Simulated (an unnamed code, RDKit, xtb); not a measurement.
# C3H7BF2O: which of the isomers drawn lies lowest?, part 2 of 2

Which of a sample of isomers of C3H7BF2O is the most stable in the gas at 298.15 K, and what are its properties? The sample is small against all isomers, and the most stable one of this formula need not be in it.

xtb, the unnamed code and PySCF; isolated molecules.

**6. Ranking at B3LYP/def2-SVP**

| label | spin | r2SCAN-D4/def2-SVP (kcal/mol) | B3LYP/def2-SVP, relaxed (kcal/mol) | time |
| --- | --- | --- | --- | --- |
| c205a | singlet | 0.0 | 0.0 | 25 s |
| c417a | singlet | 43.2 | 42.2 | 59 s |
| c349a | singlet | 53.0 | 50.9 | 45 s |

c205a: Bond lengths: C1–C2 1.524 Å, C2–C3 1.522 Å, B4–F5 1.325 Å, B4–F6 1.333 Å, C2–O7 1.441 Å, B4–O7 1.339 Å, C1–H8 1.102 Å, C1–H9 1.101 Å, C1–H10 1.101 Å, C2–H11 1.104 Å, C3–H12 1.101 Å, C3–H13 1.100 Å, C3–H14 1.101 Å. Some angles: C1–C2–C3 113.4°, C1–C2–O7 109.3°, C3–C2–O7 107.3°, F5–B4–F6 117.7°, F5–B4–O7 119.8°, F6–B4–O7 122.5°, C2–O7–B4 123.0°, C1–C2–H11 109.1°, C3–C2–H11 109.4°, O7–C2–H11 108.3°.

c417a: Bond lengths: C1–C2 1.532 Å, C2–B4 1.567 Å, B4–F5 1.340 Å, C3–F6 1.367 Å, C3–O7 1.392 Å, B4–O7 1.364 Å, C1–H8 1.102 Å, C1–H9 1.102 Å, C1–H10 1.101 Å, C2–H11 1.108 Å, C2–H12 1.107 Å, C3–H13 1.102 Å, C3–H14 1.103 Å. Some angles: C1–C2–B4 116.4°, C2–B4–F5 120.2°, C2–B4–O7 121.5°, F5–B4–O7 118.2°, F6–C3–O7 109.7°, C3–O7–B4 122.7°, C1–C2–H11 110.7°, C1–C2–H12 111.0°, B4–C2–H11 106.7°, B4–C2–H12 107.4°.

c349a: Bond lengths: C1–C2 1.517 Å, C2–C3 1.521 Å, C2–F5 1.395 Å, B4–F6 1.326 Å, C3–O7 1.413 Å, B4–O7 1.346 Å, C1–H8 1.100 Å, C1–H9 1.102 Å, C1–H10 1.101 Å, C2–H11 1.105 Å, C3–H12 1.105 Å, C3–H13 1.102 Å, B4–H14 1.205 Å. Some angles: C1–C2–C3 113.5°, C1–C2–F5 109.1°, C3–C2–F5 107.6°, C2–C3–O7 110.4°, F6–B4–O7 117.2°, C3–O7–B4 122.2°, C1–C2–H11 110.9°, C3–C2–H11 108.7°, F5–C2–H11 106.8°, C2–C1–H8 110.0°.

**7. Are they minima? Harmonic frequencies**

The lowest few in one piece go on as finalists. In this search the thermal terms come from GFN2-xTB at its own nearest minimum. The first, c205a:

File start.xyz:

```xyz
14
c205a
C     -1.837730     0.932275     0.319010
C     -1.558531    -0.566397     0.310282
C     -0.518393    -0.992455     1.335823
B     -1.868613    -1.248988    -2.014772
F     -1.345154    -1.564738    -3.189796
F     -3.197137    -1.246008    -1.908177
O     -1.063837    -0.950605    -0.987633
H     -0.919961     1.496288     0.088086
H     -2.203583     1.251990     1.307264
H     -2.605086     1.191627    -0.426656
H     -2.501371    -1.109776     0.496549
H      0.436537    -0.474482     1.153893
H     -0.337555    -2.076327     1.277208
H     -0.859103    -0.750743     2.354424
```

Run with:

```sh
xtb start.xyz --gfn 2 --ohess tight
```

Log:

```text
* xtb version 6.7.1
   ID    Z sym.   atoms
    1    6 C      1-3
    2    5 B      4
    3    9 F      5, 6
    4    8 O      7
    5    1 H      8-14

           -------------------------------------------------
          |                Calculation Setup                |
           -------------------------------------------------

          program call               : xtb start.xyz --gfn 2 --ohess tight
          coordinate file            : start.xyz
          omp threads                :                     4

           -------------------------------------------------
          |                 G F N 2 - x T B                 |
           -------------------------------------------------

      * Hamiltonian:
        H0-scaling (s, p, d)           1.850000    2.230000    2.230000
        zeta-weighting                 0.500000
      * Dispersion:
        s8                             2.700000
        a1                             0.520000
        a2                             5.000000
        s9                             5.000000
      * Repulsion:
        kExp                           1.500000    1.000000
        rExp                           1.000000
      * Coulomb:
        alpha                          2.000000
        third order                    shell-resolved
        anisotropic                    true
        a3                             3.000000
        a5                             4.000000
        cn-shift                       1.200000
        cn-exp                         4.000000
        max-rad                        5.000000

          ...................................................
          :                      SETUP                      :
          :.................................................:
          :  # basis functions                  35          :
          :  # atomic orbitals                  35          :
          :  # shells                           21          :
          :  # electrons                        42          :
          :  max. iterations                   250          :
          :  Hamiltonian                  GFN2-xTB          :
          :  restarted?                      false          :
          :  GBSA solvation                  false          :
          :  PC potential                    false          :
          :  electronic temp.          300.0000000     K    :
          :  accuracy                    1.0000000          :
          :  -> integral cutoff          0.2500000E+02      :
          :  -> integral neglect         0.1000000E-07      :
          :  -> SCF convergence          0.1000000E-05 Eh   :
          :  -> wf. convergence          0.1000000E-03 e    :
          :  Broyden damping             0.4000000          :
          :  net charge                          0          :
          :  unpaired electrons                  0          :
          ...................................................

[... 7 lines left out ...]
   *** convergence criteria satisfied after 11 iterations ***
[... 61 lines left out ...]
          :   energy convergence         0.1000000E-05 Eh   :
[... 27 lines left out ...]
 * total energy  :   -24.9104337 Eh     change       -0.1230852E-08 Eh
[... 36 lines left out ...]
 * total energy  :   -24.9119842 Eh     change       -0.2201748E-03 Eh
[... 34 lines left out ...]
 * total energy  :   -24.9120845 Eh     change       -0.4497340E-04 Eh
[... 32 lines left out ...]
 * total energy  :   -24.9121015 Eh     change       -0.3857633E-05 Eh
[... 31 lines left out ...]
 * total energy  :   -24.9121073 Eh     change       -0.2889296E-05 Eh
[... 31 lines left out ...]
 * total energy  :   -24.9121133 Eh     change       -0.3055361E-05 Eh
[... 31 lines left out ...]
 * total energy  :   -24.9121192 Eh     change       -0.2875057E-05 Eh
[... 31 lines left out ...]
 * total energy  :   -24.9121239 Eh     change       -0.2169507E-05 Eh
[... 31 lines left out ...]
 * total energy  :   -24.9121281 Eh     change       -0.2129477E-05 Eh
[... 31 lines left out ...]
 * total energy  :   -24.9121328 Eh     change       -0.2448168E-05 Eh
[... 42 lines left out ...]
 * total energy  :   -24.9121381 Eh     change       -0.2679698E-05 Eh
[... 20 lines left out ...]
   *** GEOMETRY OPTIMIZATION CONVERGED AFTER 22 ITERATIONS ***
[... 18 lines left out ...]
 final structure:
[... 59 lines left out ...]
          :  -> SCF convergence          0.1000000E-05 Eh   :
[... 11 lines left out ...]
   *** convergence criteria satisfied after 3 iterations ***
[... 52 lines left out ...]
writing file <hessian>, containing the non-mass-weighted Hessian matrix in atomic units (Eₕ/Bohr²).
[... 158 lines left out ...]
          :  # imaginary freq.                       0      :
[... 9 lines left out ...]
    mode    ω/cm⁻¹     T·S(HO)/kcal·mol⁻¹    T·S(FR)/kcal·mol⁻¹   T·S(vib)
   ------------------------------------------------------------------------
       1     15.65    -2.12326 (  0.95%)    -1.39950 ( 99.05%)    -1.40638
       2    106.29    -0.99448 ( 95.33%)    -0.83296 (  4.67%)    -0.98694
       3    134.80    -0.85758 ( 98.14%)    -0.76260 (  1.86%)    -0.85581
       4    177.73    -0.70129 ( 99.38%)    -0.68074 (  0.62%)    -0.70116
       5    219.15    -0.58620 ( 99.73%)    -0.61870 (  0.27%)    -0.58629
       6    292.19    -0.43567 ( 99.91%)    -0.53350 (  0.09%)    -0.43575
   ------------------------------------------------------------------------

   temp. (K)  partition function   enthalpy   heat capacity  entropy
                                   cal/mol     cal/K/mol   cal/K/mol   J/K/mol
 298.15  VIB   504.                 3486.997     21.063     21.625
         ROT  0.279E+06              888.727      2.981     27.896
         INT  0.140E+09             4375.724     24.044     49.520
         TR   0.343E+26             1481.212      4.968     39.945
         TOT                        5856.9366    29.0121    89.4649   374.3213

       T/K    H(0)-H(T)+PV         H(T)/Eh          T*S/Eh         G(T)/Eh
   ------------------------------------------------------------------------
    298.15    0.933362E-02    0.115370E+00    0.425077E-01    0.728625E-01
   ------------------------------------------------------------------------

         :::::::::::::::::::::::::::::::::::::::::::::::::::::
         ::                  THERMODYNAMIC                  ::
         :::::::::::::::::::::::::::::::::::::::::::::::::::::
         :: total free energy         -24.839276376804 Eh   ::
         ::.................................................::
         :: total energy              -24.912138911460 Eh   ::
         :: zero point energy           0.106036586983 Eh   ::
         :: G(RRHO) w/o ZPVE           -0.033174052326 Eh   ::
         :: G(RRHO) contrib.            0.072862534656 Eh   ::
         :::::::::::::::::::::::::::::::::::::::::::::::::::::

optimized geometry written to: xtbopt.xyz

           -------------------------------------------------
          | TOTAL ENERGY              -24.912138911460 Eh   |
          | TOTAL ENTHALPY            -24.796768701864 Eh   |
          | TOTAL FREE ENERGY         -24.839276376804 Eh   |
          | GRADIENT NORM               0.000194771705 Eh/α |
          | HOMO-LUMO GAP               7.398056752373 eV   |
           -------------------------------------------------

------------------------------------------------------------------------
------------------------------------------------------------------------
 total:
```

**8. Thermal terms of the finalists**

As xtb prints them, at 298.15 K, with its own treatment of low modes:

| label | SMILES | spin | lowest mode (cm⁻¹) | zero-point (kcal/mol) | G − E (kcal/mol) |
| --- | --- | --- | --- | --- | --- |
| c205a | CC(C)OB(F)F | singlet | 16 | 66.5 | 45.7 |
| c417a | CCB(F)OCF | singlet | 37 | 65.9 | 44.7 |
| c349a | C[C@H](F)COBF | singlet | 50 | 65.2 | 44.4 |

**9. The final energy**

Single points at CCSD(T)/def2-SVP + MP2/def2-TZVPP - MP2/def2-SVP on the refined geometries decide the order.

c205a, CCSD(T)/def2-SVP:

File input.yaml:

```yaml
crystal:
  periodic: [false, false, false]
  atoms:
    - {symbol: C, position_ang: [-1.837730, 0.932275, 0.319010]}
    - {symbol: C, position_ang: [-1.558531, -0.566397, 0.310282]}
    - {symbol: C, position_ang: [-0.518393, -0.992455, 1.335823]}
    - {symbol: B, position_ang: [-1.868613, -1.248988, -2.014772]}
    - {symbol: F, position_ang: [-1.345154, -1.564738, -3.189796]}
    - {symbol: F, position_ang: [-3.197137, -1.246008, -1.908177]}
    - {symbol: O, position_ang: [-1.063837, -0.950605, -0.987633]}
    - {symbol: H, position_ang: [-0.919961, 1.496288, 0.088086]}
    - {symbol: H, position_ang: [-2.203583, 1.251990, 1.307264]}
    - {symbol: H, position_ang: [-2.605086, 1.191627, -0.426656]}
    - {symbol: H, position_ang: [-2.501371, -1.109776, 0.496549]}
    - {symbol: H, position_ang: [0.436537, -0.474482, 1.153893]}
    - {symbol: H, position_ang: [-0.337555, -2.076327, 1.277208]}
    - {symbol: H, position_ang: [-0.859103, -0.750743, 2.354424]}
basis:
  gaussian: {orbitals: def2-SVP}
correlation: {method: ccsd_t, frozen_orbitals: {C: 1, F: 1, B: 1, H: 0, O: 1}}
```

Run with:

```sh
dft run input.yaml --threads 4 --pin off --max-ram 7830MiB --events-out events.jsonl --progress --plain --runs-dir runs
```

Log:

```text
Warning: RAYON_NUM_THREADS=4 ignored (pool sized by the plan → 4); use --threads N
Functional definition: HF
  name "HF"
  exchange = exact_x
  correlation = 0
1328 factors; integrals over basis functions are off by at most 1.6e-3 eV
mean field evaluation 1: about -11314.9688 eV, gradient 4.3e1 eV
mean field evaluation 2: about -11315.1196 eV, gradient 4.4e1 eV
mean field evaluation 4: about -11319.2368 eV, gradient 3.9e0 eV
mean field evaluation 8: about -11319.2884 eV, gradient 2.2e-1 eV
mean field evaluation 16: about -11318.3669 eV, gradient 2.0e1 eV
mean field -11319.28855935 eV, -415.9761820668 hartree, gradient 1.2e-6 eV, S^2 0.000000; 0 other end points of the search recorded, 0 dependent functions left out
7 core orbitals not correlated: weight in the atoms' cores, before any rotation towards them, 1.000 or more for the frozen orbitals, at most 0.000 for the correlated occupied ones
reference -11319.28855935 eV, -415.9761820668 hartree; 21, 21 occupied and 105, 105 virtual orbitals, 1328 factors
second order -28.75763540 eV of doubles, -0.00000000 eV of singles
cycle   1  -29.35663076 eV  change   -6.0e-1 eV  update   1.1e-1
cycle   2  -29.99602225 eV  change   -6.4e-1 eV  update   3.1e-2
cycle   3  -30.15560863 eV  change   -1.6e-1 eV  update   1.6e-2
cycle   4  -30.14994527 eV  change    5.7e-3 eV  update   3.1e-3
cycle   5  -30.14905954 eV  change    8.9e-4 eV  update   1.1e-3
cycle   6  -30.14932354 eV  change   -2.6e-4 eV  update   3.3e-4
cycle   7  -30.14913044 eV  change    1.9e-4 eV  update   1.0e-4
cycle   8  -30.14906235 eV  change    6.8e-5 eV  update   3.7e-5
cycle   9  -30.14906955 eV  change   -7.2e-6 eV  update   1.4e-5
perturbative correction -0.71975630 eV, -0.0264505563 hartree
Total energy: -11350.15738521 eV, -417.1105904933 hartree
```

It took 41 s on 4 threads of Arm Neoverse N1, shared host; peak memory 1.1 GiB.

**10. c205a at MP2/def2-TZVPP**

File input.yaml:

```yaml
crystal:
  periodic: [false, false, false]
  atoms:
    - symbol: C
      position_ang: [-1.837730, 0.932275, 0.319010]
    - symbol: C
      position_ang: [-1.558531, -0.566397, 0.310282]
    - symbol: C
      position_ang: [-0.518393, -0.992455, 1.335823]
    - symbol: B
      position_ang: [-1.868613, -1.248988, -2.014772]
    - symbol: F
      position_ang: [-1.345154, -1.564738, -3.189796]
    - symbol: F
      position_ang: [-3.197137, -1.246008, -1.908177]
    - symbol: O
      position_ang: [-1.063837, -0.950605, -0.987633]
    - symbol: H
      position_ang: [-0.919961, 1.496288, 0.088086]
    - symbol: H
      position_ang: [-2.203583, 1.251990, 1.307264]
    - symbol: H
      position_ang: [-2.605086, 1.191627, -0.426656]
    - symbol: H
      position_ang: [-2.501371, -1.109776, 0.496549]
    - symbol: H
      position_ang: [0.436537, -0.474482, 1.153893]
    - symbol: H
      position_ang: [-0.337555, -2.076327, 1.277208]
    - symbol: H
      position_ang: [-0.859103, -0.750743, 2.354424]
basis:
  gaussian:
    orbitals: def2-TZVPP
correlation:
  method: mp2
  frozen_orbitals: {C: 1, F: 1, B: 1, H: 0, O: 1}
```

Run with:

```sh
dft run input.yaml --threads 4 --pin off --max-ram 7830MiB --events-out events.jsonl --progress --plain --runs-dir runs
```

Log:

```text
Warning: RAYON_NUM_THREADS=4 ignored (pool sized by the plan → 4); use --threads N
[... 4 set-up lines as earlier in the session ...]
1924 factors; integrals over basis functions are off by at most 1.7e-3 eV
mean field evaluation 1: about -11327.5943 eV, gradient 4.9e1 eV
mean field evaluation 2: about -11327.8591 eV, gradient 4.9e1 eV
mean field evaluation 4: about -11332.7652 eV, gradient 4.4e0 eV
mean field evaluation 8: about -11332.8320 eV, gradient 3.1e-1 eV
mean field -11332.83222279 eV, -416.4739025179 hartree, gradient 1.3e-6 eV, S^2 0.000000; 0 other end points of the search recorded, 0 dependent functions left out
7 core orbitals not correlated: weight in the atoms' cores, before any rotation towards them, 1.000 or more for the frozen orbitals, at most 0.000 for the correlated occupied ones
reference -11332.83222279 eV, -416.4739025179 hartree; 21, 21 occupied and 287, 287 virtual orbitals, 1924 factors
second order -36.55170098 eV of doubles, -0.00000000 eV of singles
Total energy: -11369.38392377 eV, -417.8171527532 hartree
```

Wall time 10 s (4 threads of Arm Neoverse N1, shared host); peak memory 1 GiB.

**11. c417a at CCSD(T)/def2-SVP**

File input.yaml:

```yaml
basis:
  gaussian: {orbitals: def2-SVP}
crystal:
  periodic: [false, false, false]
  atoms:
    - symbol: C
      position_ang: [-0.182767, -0.766409, -1.424224]
    - symbol: C
      position_ang: [0.681790, 0.246485, -0.666869]
    - symbol: C
      position_ang: [-1.849462, 1.202992, 2.085545]
    - symbol: B
      position_ang: [0.011715, 0.955959, 0.559605]
    - symbol: F
      position_ang: [0.684030, 1.885934, 1.251348]
    - symbol: F
      position_ang: [-1.431636, 0.512126, 3.188644]
    - symbol: O
      position_ang: [-1.263882, 0.662656, 0.943646]
    - symbol: H
      position_ang: [-1.086248, -0.292138, -1.839757]
    - symbol: H
      position_ang: [0.366349, -1.226834, -2.261041]
    - symbol: H
      position_ang: [-0.523463, -1.577315, -0.761239]
    - symbol: H
      position_ang: [1.607255, -0.232020, -0.290617]
    - symbol: H
      position_ang: [1.051591, 1.038285, -1.346573]
    - symbol: H
      position_ang: [-2.940643, 1.084506, 1.988980]
    - symbol: H
      position_ang: [-1.573102, 2.262753, 2.218841]
correlation: {method: ccsd_t, frozen_orbitals: {C: 1, F: 1, B: 1, H: 0, O: 1}}
```

Run with:

```sh
dft run input.yaml --threads 4 --pin off --max-ram 7830MiB --events-out events.jsonl --progress --plain --runs-dir runs
```

Log:

```text
Warning: RAYON_NUM_THREADS=4 ignored (pool sized by the plan → 4); use --threads N
[... 4 set-up lines as earlier in the session ...]
1330 factors; integrals over basis functions are off by at most 1.3e-3 eV
mean field evaluation 1: about -11313.2721 eV, gradient 4.3e1 eV
mean field evaluation 2: about -11313.4255 eV, gradient 4.3e1 eV
mean field evaluation 4: about -11317.3945 eV, gradient 3.9e0 eV
mean field evaluation 8: about -11317.4474 eV, gradient 2.2e-1 eV
mean field evaluation 16: about -11316.5126 eV, gradient 2.0e1 eV
mean field -11317.44756653 eV, -415.9085268286 hartree, gradient 2.3e-6 eV, S^2 0.000000; 0 other end points of the search recorded, 0 dependent functions left out
7 core orbitals not correlated: weight in the atoms' cores, before any rotation towards them, 1.000 or more for the frozen orbitals, at most 0.000 for the correlated occupied ones
reference -11317.44756653 eV, -415.9085268286 hartree; 21, 21 occupied and 105, 105 virtual orbitals, 1330 factors
second order -28.56603739 eV of doubles, -0.00000000 eV of singles
cycle   1  -29.23132909 eV  change   -6.7e-1 eV  update   1.1e-1
cycle   2  -29.88106058 eV  change   -6.5e-1 eV  update   3.1e-2
cycle   3  -30.04543234 eV  change   -1.6e-1 eV  update   1.7e-2
cycle   4  -30.03958308 eV  change    5.8e-3 eV  update   3.6e-3
cycle   5  -30.03815104 eV  change    1.4e-3 eV  update   1.4e-3
cycle   6  -30.03848790 eV  change   -3.4e-4 eV  update   4.3e-4
cycle   7  -30.03824453 eV  change    2.4e-4 eV  update   1.4e-4
cycle   8  -30.03816079 eV  change    8.4e-5 eV  update   4.6e-5
cycle   9  -30.03817019 eV  change   -9.4e-6 eV  update   1.8e-5
perturbative correction -0.71335606 eV, -0.0262153518 hartree
Total energy: -11348.19909279 eV, -417.0386245743 hartree
```

It took 40 s on 4 threads of Arm Neoverse N1, shared host; peak memory 1.1 GiB.

**12. Putting it together**

Energies in kcal/mol from c205a; G adds the thermal terms to the CCSD(T)/def2-SVP + MP2/def2-TZVPP - MP2/def2-SVP energy. The columns left of the relaxed level are at the tight-binding geometries.

| label | SMILES | spin | GFN2-xTB | HF/STO-3G | r2SCAN-D4/def2-SVP | B3LYP/def2-SVP | HF/def2-SVP | MP2/def2-SVP | CCSD(T)/def2-SVP + MP2/def2-TZVPP - MP2/def2-SVP | G | share at equilibrium | T1 |
| --- | --- | --- | --- | --- | --- | --- | --- | --- | --- | --- | --- | --- |
| c205a | CC(C)OB(F)F | singlet | 0.0 | 0.0 | 0.0 | 0.0 | 0.0 | 0.0 | 0.0 | 0.0 | 100.0 % | 0.011 |
| c417a | CCB(F)OCF | singlet | 40.1 | 39.4 | 43.2 | 42.2 | 42.5 | 46.9 | 42.8 | 41.7 | < 0.1 % | 0.012 |
| c349a | C[C@H](F)COBF | singlet | 35.2 | 49.5 | 53.0 | 50.9 | 52.9 | 56.1 | 51.9 | 50.5 | < 0.1 % | 0.012 |

Lowest found: c205a, `CC(C)OB(F)F`, a singlet. Bond lengths: C1–C2 1.524 Å, C2–C3 1.522 Å, B4–F5 1.325 Å, B4–F6 1.333 Å, C2–O7 1.441 Å, B4–O7 1.339 Å, C1–H8 1.102 Å, C1–H9 1.101 Å, C1–H10 1.101 Å, C2–H11 1.104 Å, C3–H12 1.101 Å, C3–H13 1.100 Å, C3–H14 1.101 Å. Some angles: C1–C2–C3 113.4°, C1–C2–O7 109.3°, C3–C2–O7 107.3°, F5–B4–F6 117.7°, F5–B4–O7 119.8°, F6–B4–O7 122.5°, C2–O7–B4 123.0°, C1–C2–H11 109.1°, C3–C2–H11 109.4°, O7–C2–H11 108.3°.

```xyz
14

C    -1.8377    0.9323    0.3190
C    -1.5585   -0.5664    0.3103
C    -0.5184   -0.9925    1.3358
B    -1.8686   -1.2490   -2.0148
F    -1.3452   -1.5647   -3.1898
F    -3.1971   -1.2460   -1.9082
O    -1.0638   -0.9506   -0.9876
H    -0.9200    1.4963    0.0881
H    -2.2036    1.2520    1.3073
H    -2.6051    1.1916   -0.4267
H    -2.5014   -1.1098    0.4965
H     0.4365   -0.4745    1.1539
H    -0.3376   -2.0763    1.2772
H    -0.8591   -0.7507    2.3544
```

**13. What came out**

The summary covers parts 1 to 2.

| quantity | value |
| --- | --- |
| lowest structure found | CC(C)OB(F)F, singlet |
| next finalist | CCB(F)OCF, singlet, 41.7 kcal/mol higher in G |
| share at equilibrium, among the finalists | 100.0 % |
| funnel | 24 starts, 23 minima at GFN2-xTB, 7 screening runs, 3 relaxed, 3 ranked |

`CC(C)OB(F)F` comes out lowest. Among the finalists first place is clear (41.7 kcal/mol); structures outside the list aren't covered. GFN2-xTB, HF/STO-3G, r2SCAN-D4/def2-SVP, B3LYP/def2-SVP, HF/def2-SVP and MP2/def2-SVP already put its bonding pattern lowest among the structures in one piece. The search is not exhaustive (a finite list of starts, one conformer a finalist), so a lower isomer can't be ruled out. Only 7 drawn patterns were tried, so whole families of isomers are missing, and the result ranks this sample alone. The lowest isomer need not be the one that is made and kept in a bottle, which depends on barriers.
